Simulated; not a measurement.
# FeO (zincblende): the equilibrium volume

Aim: the volume at which the pressure of FeO (zincblende) vanishes. The cell was built by placing the elements on the sites of a structure type; the runs don't test whether it is the stable form.

Program: an electronic-structure code. Level of theory: DFT PBE+U (U_eff = 4 eV on Fe 3d), scalar-relativistic, plane waves, PAW. These are calculated values, not measurements.

5 further runs of the same task are left out: 3 that didn't finish, 2 set aside as unsound or not needed. Runs told in other sessions of the task aren't counted.

## Step 1: The system as given

The structure is cubic, space group F-43m (No. 216). Conventional cell: a = 4.732 Å, b = 4.732 Å, c = 4.732 Å, α = 90.00°, β = 90.00°, γ = 90.00°. Fe (site symmetry -43m) is surrounded by 4 O at 2.05 Å. Around O (site symmetry -43m) lie 4 Fe at 2.05 Å.

Coordinates:

```cif
data_structure
_symmetry_space_group_name_H-M 'F-43m'
_symmetry_Int_Tables_number 216
_cell_length_a 4.7324
_cell_length_b 4.7324
_cell_length_c 4.7324
_cell_angle_alpha 90.000
_cell_angle_beta 90.000
_cell_angle_gamma 90.000
_cell_volume 105.99
loop_
_atom_site_label
_atom_site_type_symbol
_atom_site_symmetry_multiplicity
_atom_site_Wyckoff_symbol
_atom_site_fract_x
_atom_site_fract_y
_atom_site_fract_z
_atom_site_occupancy
Fe1 Fe 4 a 0.00000 0.00000 0.00000 1
O1 O 4 d 0.25000 0.25000 0.75000 1
```

The moments start at Fe 4.00 μB.

## Step 2: Seeding the open shells on a coarse mesh

Input file input.yaml:

```yaml
crystal:
  lattice:
    - [0.0, 2.3662123432, 2.3662123432]
    - [2.3662123432, 0.0, 2.3662123432]
    - [2.3662123432, 2.3662123432, 0.0]
  atoms:
    - { symbol: Fe, position: [0.0, 0.0, 0.0], spin: 4.0 }
    - { symbol: O, position: [0.25, 0.25, 0.25] }
basis:
  ecutwfc: 420
  ecutrho_ratio: 4
kpoints:
  mp_grid: { grid: [5, 5, 5] }
hamiltonian:
  xc: pbe
  hubbard: { sites: [{ species: Fe, l: d, u_eff: 4.0 }] }
scf:
  occupations: { method: gaussian, width: 0.05 }
output:
  forces: true
  stress: true
  eigenvalues: true
  populations: true
  hubbard: { sites: [{ species: Fe, l: d }] }
magnetization:
  spin_polarized: true
```

Launch:

```
dft run input.yaml --threads 2 --pin off --max-ram 2662MiB --backend cpu --events-out ev --progress --plain --runs-dir out
```

The program printed:

```text
Warning: RAYON_NUM_THREADS=2 ignored (pool sized by the plan → 2); use --threads N
Fe: projections on atomic orbitals take those of the free atom [Ne] 3s2 3p6 3d6 4s2, of charge +0.00 (hamiltonian.pseudopotentials.projection_atoms); the dataset's partial waves leave at most 1.1e-6 of an orbital's norm unspanned inside its sphere
O: projections on atomic orbitals take those of the free atom [He] 2s2 2p4, of charge +0.00 (hamiltonian.pseudopotentials.projection_atoms); the dataset's partial waves leave at most 1.9e-8 of an orbital's norm unspanned inside its sphere
Engine: dft, aarch64-unknown-linux-gnu
Pseudopotentials: kind: paw
Pseudopotential: Fe, paw, valence charge 16, recommended cutoff 420 eV (normal), Fe.paw
Pseudopotential: O, paw, valence charge 6, recommended cutoff 420 eV (normal), O.paw
Functional definition: PBE
  parameter kappa = 0.804
  parameter beta = 0.06672455060314922
  exchange = pbe_x(kappa = kappa, mu = beta*pi^2/3)
  correlation = pbe_c(beta = beta)
Crystal: 2 atoms, lattice volume = 26.497 Å³
Basis set: ecut = 420 eV, 531 PW (Γ), exchange–correlation on 48×48×48 points (8 copies of the dense FFT grid, shifted against one another)
Bands: 17, of which v1, the nominal top of the filled ones, is band 11 counted from 1 (10 counted from 0)
Symmetry: 24 space group operations
Space group: F-43m (ITA 216), of the structure as read, at distance tolerance 3.0e-5 Å
Magnetic group: BNS 216.74 (UNI 1576), of the structure as read, at distance tolerance 3.0e-5 Å
k-points: 10 of 125 (time reversal used)
Non-local potential: Fe, projectors of the file, l = 0: 3, l = 1: 2, l = 2: 3, l = 3: 1
Non-local potential: O, projectors of the file, l = 0: 2, l = 1: 2, l = 2: 1
PAW form: soft (Blöchl's): semilocal exchange-correlation on the pseudo side does not see the compensation charge
PAW one-centre angular grid: Fe, 590 points (default); XC on 64 Gauss nodes
PAW one-centre angular grid: O, 110 points (default); XC on 64 Gauss nodes
Initial density: superposition of atomic densities (chi_scale 0.1, normalization cell, long waves kept (reshape's long-wave potential 0.00 eV rms))
Starting moments: Σ|m| = 4 μB on 1 of 2 sites
Initial wavefunctions: pseudopotential atomic-orbital guess
Functional: x = pbe(κ = 0.804, μ = 0.2195149727645171), c = pbe(β = 0.06672455060314922)
SCF iter   1: F=—  HF=-5045.698505 eV  |F-HF|=—  |Δ(HF+E_count)|=         —  Δρ=9.26e-2 (↑5.88e-2 ↓9.26e-2)  dr2=4.71e0  dr2_m=1.82e-1  M=4.000 μB ∫|m|=4.000 μB  β_m=0.30  ethr=3.10e-3  ⟨swp⟩=5.5  Hψ=1483  notcnv=0
preconditioner: auto → none  [insulator: Δε(μ)=0.093 eV  Ē_g=13.213 eV  σ=0.050 eV  W_gap=0.55  n_scr=8 (ndim 8)  ℏωp=27.0 eV  f_vac=0.000  D(μ)=3.94/eV (n_scr^D=58)  ε∞_Penn≈5.2]
SCF iter   2: F=—  HF=-5045.112555 eV  |F-HF|=—  |Δ(HF+E_count)|=   5.86e-1  Δρ=4.98e-2 (↑3.58e-2 ↓4.98e-2)  dr2=1.23e0  dr2_m=1.09e-1  M=4.240 μB ∫|m|=4.243 μB  β_m=1.00  ethr=3.10e-3  ⟨swp⟩=3.0  Hψ=899  notcnv=0  defer=26
SCF iter   3: F=—  HF=-5044.993548 eV  |F-HF|=—  |Δ(HF+E_count)|=   1.19e-1  Δρ=1.70e-2 (↑1.49e-2 ↓1.70e-2)  dr2=7.67e-2  dr2_m=2.70e-2  M=4.016 μB ∫|m|=4.055 μB  β_m=0.30  ethr=3.10e-3  ⟨swp⟩=2.5  Hψ=652  notcnv=0  defer=26
SCF iter   4: F=—  HF=-5045.093776 eV  |F-HF|=—  |Δ(HF+E_count)|=   1.00e-1  Δρ=9.61e-3 (↑9.61e-3 ↓9.22e-3)  dr2=2.80e-2  dr2_m=5.16e-3  M=4.118 μB ∫|m|=4.149 μB  β_m=1.00  ethr=3.49e-4  ⟨swp⟩=2.2  Hψ=582  notcnv=0  defer=25
SCF iter   5: F=—  HF=-5045.163465 eV  |F-HF|=—  |Δ(HF+E_count)|=   6.97e-2  Δρ=9.96e-3 (↑4.19e-3 ↓9.96e-3)  dr2=3.14e-2  dr2_m=4.07e-3  M=4.016 μB ∫|m|=4.076 μB  β_m=0.30  ethr=1.27e-4  ⟨swp⟩=2.1  Hψ=620  notcnv=0  defer=25
SCF iter   6: F=—  HF=-5045.193900 eV  |F-HF|=—  |Δ(HF+E_count)|=   3.04e-2  Δρ=5.99e-3 (↑2.98e-3 ↓5.99e-3)  dr2=1.38e-2  dr2_m=1.62e-3  M=4.090 μB ∫|m|=4.144 μB  β_m=1.00  ethr=1.27e-4  ⟨swp⟩=2.7  Hψ=657  notcnv=0  defer=25
SCF iter   7: F=—  HF=-5045.214778 eV  |F-HF|=—  |Δ(HF+E_count)|=   2.09e-2  Δρ=4.21e-3 (↑2.02e-3 ↓4.21e-3)  dr2=1.68e-3  dr2_m=2.19e-3  M=4.025 μB ∫|m|=4.097 μB  β_m=0.30  ethr=6.26e-5  ⟨swp⟩=2.2  Hψ=513  notcnv=0  defer=25
SCF iter   8: F=—  HF=-5045.232881 eV  |F-HF|=—  |Δ(HF+E_count)|=   1.81e-2  Δρ=4.46e-3 (↑1.42e-3 ↓4.46e-3)  dr2=2.70e-3  dr2_m=1.88e-3  M=4.022 μB ∫|m|=4.094 μB  β_m=0.30  ethr=7.62e-6  ⟨swp⟩=1.2  Hψ=323  notcnv=0  defer=25
SCF iter   9: F=—  HF=-5045.245729 eV  |F-HF|=—  |Δ(HF+E_count)|=   1.28e-2  Δρ=2.58e-3 (↑2.58e-3 ↓2.39e-3)  dr2=5.28e-4  dr2_m=1.35e-3  M=4.030 μB ∫|m|=4.100 μB  β_m=0.30  ethr=7.62e-6  ⟨swp⟩=2.6  Hψ=521  notcnv=0  defer=25
SCF iter  10: F=—  HF=-5045.254146 eV  |F-HF|=—  |Δ(HF+E_count)|=   8.42e-3  Δρ=4.15e-3 (↑6.66e-4 ↓4.15e-3)  dr2=2.46e-3  dr2_m=1.14e-3  M=4.022 μB ∫|m|=4.094 μB  β_m=0.30  ethr=2.40e-6  ⟨swp⟩=2.9  Hψ=558  notcnv=0  defer=25
[... 1 line left out ...]
spin-set hold released at iteration 10 (site moments contracting): the magnetisation degrees of freedom join the quasi-Newton model from the next iteration; the mixer history was flushed
[... 8 lines left out ...]
SCF 1 converged in 17 iterations: F = -5045.271340 eV  dr2 = 2.42e-9
Symmetry: 6 space group operations
k-points: 19 of 125 (time reversal used)
Initial density: read from a saved state, or passed on in memory by an earlier SCF of this step, an earlier step, the calling program or the single point that the run made first
Starting moments: Σ|m| = 4 μB on 1 of 2 sites; this step starts from the density that it was given
Initial wavefunctions: those read from a saved state, or passed on in memory by an earlier step or the calling program
[... 2 lines left out ...]
preconditioner: auto → none  [insulator: Δε(μ)=0.112 eV  Ē_g=13.215 eV  σ=0.050 eV  W_gap=0.88  n_scr=8 (ndim 8)  ℏωp=27.0 eV  f_vac=0.033  D(μ)=1.24/eV (n_scr^D=14)  ε∞_Penn≈5.2]
[... 5 lines left out ...]
SCF 2 converged in 6 iterations: F = -5045.629423 eV  dr2 = 8.45e-9
[... 2 lines left out ...]
preconditioner: auto → none  [insulator: Δε(μ)=0.477 eV  Ē_g=13.378 eV  σ=0.050 eV  W_gap=0.83  n_scr=8 (ndim 8)  ℏωp=27.0 eV  f_vac=0.032  D(μ)=0.34/eV (n_scr^D=0)  ε∞_Penn≈5.1]
[... 1 line left out ...]
SCF 3 converged in 2 iterations: F = -5045.629423 eV  dr2 = 2.20e-9
Symmetry: 2 space group operations
k-points: 39 of 125 (time reversal used)
[... 11 lines left out ...]
SCF 4 converged in 9 iterations: F = -5045.924165 eV  dr2 = 2.17e-9
[... 2 lines left out ...]
preconditioner: auto → none  [insulator: Δε(μ)=0.926 eV  Ē_g=13.421 eV  σ=0.050 eV  W_gap=0.51  n_scr=8 (ndim 8)  ℏωp=27.0 eV  f_vac=0.050  D(μ)=0.19/eV (n_scr^D=0)  ε∞_Penn≈5.0]
[... 1 line left out ...]
SCF 5 converged in 2 iterations: F = -5045.924165 eV  dr2 = 3.31e-10
Symmetry: 1 space group operations
k-points: 63 of 125 (time reversal used)
[... 6 lines left out ...]
SCF iter   6: F=-5045.946191 eV  HF=-5045.946191 eV  |F-HF|=8.85e-10  |Δ(HF+E_count)|=   4.04e-9  Δρ=1.69e-6 (↑1.69e-6 ↓8.98e-7)  dr2=5.98e-10  dr2_m=9.52e-11  M=4.000 μB ∫|m|=4.000 μB  ethr=3.17e-10  ⟨swp⟩=1.0  Hψ=5922  notcnv=0
SCF iter   7: F=-5045.946191 eV  HF=-5045.946191 eV  |F-HF|=8.76e-10  |Δ(HF+E_count)|=  6.37e-12  Δρ=1.69e-6 (↑1.69e-6 ↓9.00e-7)  dr2=5.96e-10  dr2_m=9.53e-11  M=4.000 μB ∫|m|=4.000 μB  ethr=2.72e-12  ⟨swp⟩=1.0  Hψ=7441  notcnv=0
SCF 6 converged in 7 iterations: F = -5045.946191 eV  dr2 = 5.96e-10
iter 1 solved again at ethr=2.71e-12 eV; its pass at ethr=3.10e-3 eV (dr2=5.96e-10 eV) is discarded
SCF iter   1: F=—  HF=-5045.946191 eV  |F-HF|=—  |Δ(HF+E_count)|=         —  Δρ=1.69e-6 (↑1.69e-6 ↓9.00e-7)  dr2=5.96e-10  dr2_m=9.54e-11  M=4.000 μB ∫|m|=4.000 μB  β_m=0.30  ethr=2.71e-12  ⟨swp⟩=1.8  Hψ=10386  notcnv=0
preconditioner: auto → none  [insulator: Δε(μ)=0.159 eV  Ē_g=13.429 eV  σ=0.050 eV  W_gap=0.98  n_scr=8 (ndim 8)  ℏωp=27.0 eV  f_vac=0.050  D(μ)=0.01/eV (n_scr^D=0)  ε∞_Penn≈5.0]
SCF iter   2: F=-5045.946191 eV  HF=-5045.946191 eV  |F-HF|=1.64e-11  |Δ(HF+E_count)|=  2.93e-10  Δρ=5.97e-7 (↑5.97e-7 ↓5.30e-7)  dr2=7.32e-11  dr2_m=4.12e-11  M=4.000 μB ∫|m|=4.000 μB  ethr=2.71e-12  ⟨swp⟩=3.3  Hψ=4985  notcnv=0
SCF 7 converged in 2 iterations: F = -5045.946191 eV  dr2 = 7.32e-11
Symmetry: 8 space group operations
k-points: 18 of 125 (time reversal used)
iter 1 solved again at ethr=4.55e-10 eV; its pass at ethr=4.55e-6 eV (dr2=1.12e-7 eV) is discarded
SCF iter   1: F=—  HF=-5045.271340 eV  |F-HF|=—  |Δ(HF+E_count)|=         —  Δρ=5.73e-6 (↑2.74e-6 ↓5.73e-6)  dr2=2.43e-9  dr2_m=4.04e-9  M=4.016 μB ∫|m|=4.089 μB  ethr=4.55e-10  ⟨swp⟩=1.0  Hψ=5701  notcnv=0
SCF iter   2: F=—  HF=-5045.621150 eV  |F-HF|=—  |Δ(HF+E_count)|=   3.50e-1  Δρ=5.96e-3 (↑5.96e-3 ↓2.89e-3)  dr2=8.30e-3  dr2_m=1.44e-3  M=4.016 μB ∫|m|=4.016 μB  ethr=1.42e-5  ⟨swp⟩=1.1  Hψ=3642  notcnv=0
SCF iter   3: F=—  HF=-5045.618996 eV  |F-HF|=—  |Δ(HF+E_count)|=   2.15e-3  Δρ=8.08e-4 (↑6.08e-4 ↓8.08e-4)  dr2=2.08e-4  dr2_m=7.77e-6  M=4.016 μB ∫|m|=4.016 μB  ethr=4.55e-6  ⟨swp⟩=1.0  Hψ=1927  notcnv=0
SCF iter   4: F=—  HF=-5045.618890 eV  |F-HF|=—  |Δ(HF+E_count)|=   1.06e-4  Δρ=6.31e-5 (↑6.31e-5 ↓5.93e-5)  dr2=2.20e-6  dr2_m=1.31e-7  M=4.016 μB ∫|m|=4.016 μB  ethr=1.81e-6  ⟨swp⟩=1.0  Hψ=1438  notcnv=0
an SCF from an earlier converged SCF that another search, or another magnetic order, replaced, along what its orbitals showed of its open shells (or to have them read), with 16 of the crystal's symmetry operations given up (18 k-points in place of 10), reached no lower state that the run goes on to. This is no proof of a minimum
SCF converged after 2 iterations
Stability not told: the lowest value that the SCF's own minimisation read on its close, 6.2e-2 (residual 1.0e-3), is positive but too near zero to vouch for directions that it does not look along: no lower mode is shown, and none is ruled out
Magnetization: 4.0000 μB (13.0000 up, 9.0000 down)
Absolute magnetization: 4.0000 μB (∫|ρ↑−ρ↓|, with the PAW one-centre terms)
Spin contamination: 0.0081 ħ² per cell (⟨S²⟩ above its minimum at these occupations)
Per-site moments (μB) at R_I (Å): [(3.350862773870399, 0.845294999983295), (0.14634885324071287, 0.845294999983295)]
Free energy (F): -5045.946191 eV
Harris-Foulkes:  -5045.946191 eV  (|F-HF|=1.64e-11)
Internal energy: -5045.946173 eV  (E = F + TS)
E sigma→0 (E₀):  -5045.946182 eV
Entropy (-TS):   -0.000018 eV (-0.009 meV/atom)
Fermi energy:    9.134378 eV
--- Per-component energies (eV) ---
  E_band       = -368.416911
  E_kinetic    = 512.964580
  E_local      = -3135.150276  (includes V_loc(G=0)·N_el)
  E_nonlocal   = 280.319244
  E_hartree    = 1283.265820
  E_xc         = -187.004362
  E_vxc        = -239.618105  (∫ρ·V_xc dr)
  E_hubbard    = 0.603667  (on-site DFT+U / exact-exchange correction)
  E_vhub       = -11.282107  (the Hubbard potential's part of the band-sum identity)
  E_paw        = -1529.903885  (= ΣΔE_a)
  E_vpaw       = -342.185073  (= ΣTr[D̂ρ^β])
  E_aug_tail   = 0.003254  (compensation charges beyond the density's cutoff)
  E_ewald      = -2271.044214
  E_smearing   = -0.000018  (= −TS)
  E_closure    = 0.000000  (closes the sum)
  Σ components = -5045.946191   (vs F -5045.946191, Δ=0.00e0)
--- Forces (eV/Å), atoms counted from 1 ---
  atom   1  Fe    -0.00000007     0.00000001     0.00000001
  atom   2  O      0.00000006     0.00000000    -0.00000000
  max |Σ_I F_I| component: 8.32e-9 eV/Å
--- Stress (GPa, compression-positive) ---
        0.085295      -0.000000      -0.000000
       -0.000000       3.030776       0.000000
       -0.000000       0.000000       0.085760
  P = ⅓ Tr σ = 1.0673 GPa (10.673 kbar)
--- Band table (eV; the first three rows and the last of 126) ---
  k-point 0 ↑: bands = ["-79.6404", "-46.7893", "-45.1178", "-45.1176", "-9.2571", "2.6625", "2.6625", "3.0730", "4.1671", "5.9833", "8.9595", "8.9595", "9.0547", "9.2140", "21.9668", "22.6116", "22.6117"]
  k-point 1 ↑: bands = ["-79.6399", "-46.7918", "-45.1223", "-45.1187", "-9.1077", "2.6359", "2.8326", "3.1241", "4.1881", "5.8920", "7.5310", "8.7509", "8.8667", "10.9095", "19.6544", "22.3202", "22.6563"]
  k-point 2 ↑: bands = ["-79.6397", "-46.7959", "-45.1296", "-45.1204", "-8.8702", "2.9957", "3.1019", "3.2220", "4.4273", "5.6518", "5.8438", "8.3293", "8.3328", "13.4745", "16.5432", "21.8496", "22.0958"]
  k-point 62 ↓: bands = ["-75.4366", "-41.9753", "-41.3919", "-41.3840", "-8.3525", "4.3231", "5.1990", "5.9606", "8.6486", "11.6178", "12.1469", "12.9463", "13.7327", "16.4934", "17.3494", "20.7056", "23.2654"]
Occupation matrices written to <dir>
--- Löwdin populations: 2 sites ---
  site symbol       q [e]    m [muB]
     0     Fe     14.7800     3.7075
     1      O      7.0760     0.2492
  spilling = 0.006547 (of n_electrons = 22.000000)
--- Occupation matrices: 1 shell (run DFT+U table (all-electron-ortho-atomic); ε = 3.63e-3) ---
  Fe0 d_3D: site group Td (-43m)
  Fe0 d_3D up     Tr n = 4.9744  λ = 0.990 0.994 0.994 0.998 0.999  [xz 1.00 (T2 1.00) T2(1.00) | 2× yz 0.50 (T2 1.00) T2(1.00) | 2× z2 0.50 (E 1.00) E(1.00)]
  Fe0 d_3D dn     Tr n = 1.2704  λ = 0.035 0.070 0.090 0.090 0.986  [x2-y2 0.75 (E 1.00) E(1.00) | xz 1.00 (T2 1.00) T2(1.00) | 2× yz 0.50 (T2 1.00) T2(1.00) | z2 0.75 (E 1.00) E(1.00)]
  Tr n, λ and their labels are of the run-group-symmetrised matrices; stabiliser: 8 of 48 elements of G0×{1,Θ} (closed), max defect 1.4e-4 at τ = 7.7e-4
```

Run time: 31 s. Hardware: 2 threads of Arm Neoverse V1, shared host; peak memory 0.41 GiB.

In short: volume 13.248 Å³/atom, pressure 1.07 GPa, gap on the mesh 0.16 eV, spin moments in the atoms' spheres Fe 3.35; O 0.15 μB.

(Part 1 of 3 ends here.)
